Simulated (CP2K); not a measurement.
# PM3 run of CH2BCl2F (SMILES FB(Cl)CCl)

What is the vertical ionisation energy of CH2BCl2F at PM3? 

The calculation is run with CP2K 2026.2.

1 further run of the same task is left out (set aside as unsound or not needed).

### Step 1. The system as given

The species is CH2BCl2F (7 atoms), meant as a singlet with charge 0. As SMILES, `FB(Cl)CCl`. The shape is that of a PBE0-D4/def2-TZVP optimisation. This is one conformer, not always the lowest.

Bond lengths: F1–B2 1.315 Å, B2–Cl3 1.747 Å, B2–C4 1.569 Å, C4–Cl5 1.795 Å, C4–H6 1.089 Å, C4–H7 1.087 Å. Angles: F1–B2–Cl3 118.1°, F1–B2–C4 120.1°, Cl3–B2–C4 121.8°, B2–C4–Cl5 103.6°, B2–C4–H6 113.2°, B2–C4–H7 114.4°, Cl5–C4–H6 107.3°, Cl5–C4–H7 107.4°, H6–C4–H7 110.3°.

### Step 2. The energy at PM3

mol.inp reads:

```
&GLOBAL
 PROJECT mol
 RUN_TYPE ENERGY
 PRINT_LEVEL MEDIUM
&END GLOBAL

&FORCE_EVAL
 METHOD Quickstep
 &DFT
  &QS
   METHOD PM3
   EPS_DEFAULT 1.0E-10
   &SE
    &COULOMB
     CUTOFF [angstrom] 50
     RC_RANGE [angstrom] 0
    &END COULOMB
    &EXCHANGE
     CUTOFF [angstrom] 50
     RC_RANGE [angstrom] 0
    &END EXCHANGE
   &END SE
  &END QS
  &POISSON
   PERIODIC NONE
   POISSON_SOLVER ANALYTIC
  &END POISSON
  &SCF
   SCF_GUESS ATOMIC
   EPS_SCF 1.0E-06
   MAX_SCF 100
   ADDED_MOS 2
   &DIAGONALIZATION
    ALGORITHM STANDARD
   &END DIAGONALIZATION
   &MIXING
    METHOD DIRECT_P_MIXING
    ALPHA 0.4
   &END MIXING
  &END SCF
  &PRINT
   &MOMENTS
    PERIODIC F
    REFERENCE COM
    MAX_MOMENT 1
   &END MOMENTS
   &MO ON
    ENERGIES T
    OCCUPATION_NUMBERS T
    NDIGITS 6
    &EACH
     QS_SCF 0
    &END EACH
    ADD_LAST NUMERIC
   &END MO
   &HIRSHFELD OFF
   &END HIRSHFELD
  &END PRINT
 &END DFT
 &SUBSYS
  &CELL
   ABC 12.9 13.6 12.5
   PERIODIC NONE
  &END CELL
  &COORD
   F      7.881200     6.481500     7.506050
   B      6.786700     6.502800     6.777450
   Cl     6.183300     4.986000     6.153850
   C      6.075100     7.865800     6.466150
   Cl     6.916500     8.453500     4.993950
   H      6.222200     8.614000     7.244250
   H      5.018800     7.776300     6.224050
  &END COORD
 &END SUBSYS
&END FORCE_EVAL
```

On the command line:

```
$ OMP_NUM_THREADS=1 cp2k.psmp -i mol.inp -o mol.out
```

What it wrote, shortened:

```text
CP2K| version string:                                       CP2K version 2026.2
[...]
 GLOBAL| Method name                                                        CP2K
[...]
 GLOBAL| Run type                                                         ENERGY
[...]
                             - Atoms:                                          7
[...]
                             - Spherical basis functions:                     22
[...]
 Number of electrons:                                                         30
[...]
     1 P_Mix/Diag. 0.40E+00    0.0     0.80273423       -42.6017585976 -4.26E+01
[...]
    18 DIIS/Diag.  0.32E-06    0.0     0.00000094       -47.2036498501 -6.29E-11
  *** SCF run converged in    18 steps ***
  Core-core repulsion energy [eV]:                           1909.33487433450659
  Core Hamiltonian energy [eV]:                             -2040.67300732033414
  Two-electron integral energy [eV]:                        -2306.27700503031565
  Electronic energy [eV]:                                   -3193.81150983549196
  Total energy [eV]:                                        -1284.47663550098537
  Atomic reference energy [eV]:                              1278.54056785431817
  Heat of formation [kcal/mol]:                              -136.88898274504442
[...]
 SE_DIPOLE| Moment [Debye]          0.65353564      -1.38307853      -1.09527262
 SE_DIPOLE| Derivative [a.u.]       0.00000000       0.00000000       0.00000000
 ENERGY| Total FORCE_EVAL ( QS ) energy [hartree]            -47.203649850079351
[...]
```

Wall time 0.96 s (1 thread of AMD EPYC 7R32 (Zen 2), shared host); peak memory 0.19 GiB.

### Step 3. The doublet cation, same level

gas.inp reads:

```
&GLOBAL
  PROJECT_NAME gas
  RUN_TYPE ENERGY
  PRINT_LEVEL MEDIUM
&END GLOBAL

&FORCE_EVAL
  METHOD Quickstep
  &DFT
    CHARGE 1
    MULTIPLICITY 2
    UKS T
    &QS
      METHOD PM3
      EPS_DEFAULT 1.0E-10
      &SE
        &COULOMB
          CUTOFF [angstrom] 50
          RC_RANGE [angstrom] 0
        &END COULOMB
        &EXCHANGE
          CUTOFF [angstrom] 50
          RC_RANGE [angstrom] 0
        &END EXCHANGE
      &END SE
    &END QS
    &POISSON
      PERIODIC NONE
      POISSON_SOLVER ANALYTIC
    &END POISSON
    ! SCF settings
    &SCF
      SCF_GUESS ATOMIC
      EPS_SCF 1.0E-06
      MAX_SCF 100
      ADDED_MOS 2
      &DIAGONALIZATION
        ALGORITHM STANDARD
      &END DIAGONALIZATION
      &MIXING
        METHOD DIRECT_P_MIXING
        ALPHA 0.4
      &END MIXING
    &END SCF
    ! extra output
    &PRINT
      &MOMENTS
        PERIODIC F
        REFERENCE COM
        MAX_MOMENT 1
      &END MOMENTS
      &MO ON
        ENERGIES T
        OCCUPATION_NUMBERS T
        NDIGITS 6
        &EACH
          QS_SCF 0
        &END EACH
        ADD_LAST NUMERIC
      &END MO
      &HIRSHFELD OFF
      &END HIRSHFELD
    &END PRINT
  &END DFT
  ! structure
  &SUBSYS
    &CELL
      ABC [angstrom] 12.9 13.6 12.5
      PERIODIC NONE
    &END CELL
    &COORD
      F      7.881200     6.481500     7.506050
      B      6.786700     6.502800     6.777450
      Cl     6.183300     4.986000     6.153850
      C      6.075100     7.865800     6.466150
      Cl     6.916500     8.453500     4.993950
      H      6.222200     8.614000     7.244250
      H      5.018800     7.776300     6.224050
    &END COORD
  &END SUBSYS
&END FORCE_EVAL
```

On the command line:

```
$ OMP_NUM_THREADS=1 cp2k.psmp -i gas.inp -o gas.out
```

What it wrote, shortened:

```text
CP2K| version string:                                       CP2K version 2026.2
[...]
 GLOBAL| Method name                                                        CP2K
[...]
 GLOBAL| Run type                                                         ENERGY
[...]
                             - Atoms:                                          7
[...]
                             - Spherical basis functions:                     22
[...]
 Number of electrons:                                                         15
[...]
     1 P_Mix/Diag. 0.40E+00    0.0     0.40281970       -42.0025272331 -4.20E+01
[...]
    36 DIIS/Diag.  0.10E-06    0.0     0.00000026       -46.8168697362 -2.52E-12
  *** SCF run converged in    36 steps ***
  Core-core repulsion energy [eV]:                           1909.33487433450659
  Core Hamiltonian energy [eV]:                             -1987.14829736217894
  Two-electron integral energy [eV]:                        -2392.27678065464806
  Electronic energy [eV]:                                   -3183.28668768950274
  Total energy [eV]:                                        -1273.95181335499637
  Atomic reference energy [eV]:                              1278.54056785431817
  Heat of formation [kcal/mol]:                               105.81920100448897
[...]
 SE_DIPOLE| Moment [Debye]          0.42244352      -6.92120791       3.17166866
 SE_DIPOLE| Derivative [a.u.]       0.00000000       0.00000000       0.00000000
 ENERGY| Total FORCE_EVAL ( QS ) energy [hartree]            -46.816869736231773
[...]
```

Wall time 1.1 s (1 thread of AMD EPYC 7R32 (Zen 2), shared host); peak memory 0.18 GiB.

### Step 4. Outcome

At PM3:

| quantity | value |
| --- | --- |
| singlet CH2BCl2F: total energy | -47.20365 Eh |
| singlet CH2BCl2F: dipole moment | 1.88 D |
| singlet CH2BCl2F: HOMO energy | -10.79 eV |
| singlet CH2BCl2F: LUMO energy | -1.19 eV |
| singlet CH2BCl2F: HOMO–LUMO gap | 9.59 eV |
| singlet CH2BCl2F: heat of formation | -136.9 kcal/mol |
| doublet cation: total energy | -46.81687 Eh |
| doublet cation: HOMO energy (highest over α and β) | -15.46 eV |
| doublet cation: LUMO energy (lowest over α and β) | -10.25 eV |
| doublet cation: heat of formation | 105.8 kcal/mol |
| vertical ionisation energy (to the doublet cation) | 10.525 eV |

What this shows: The vertical ionisation energy comes to 10.52 eV (1015 kJ/mol).
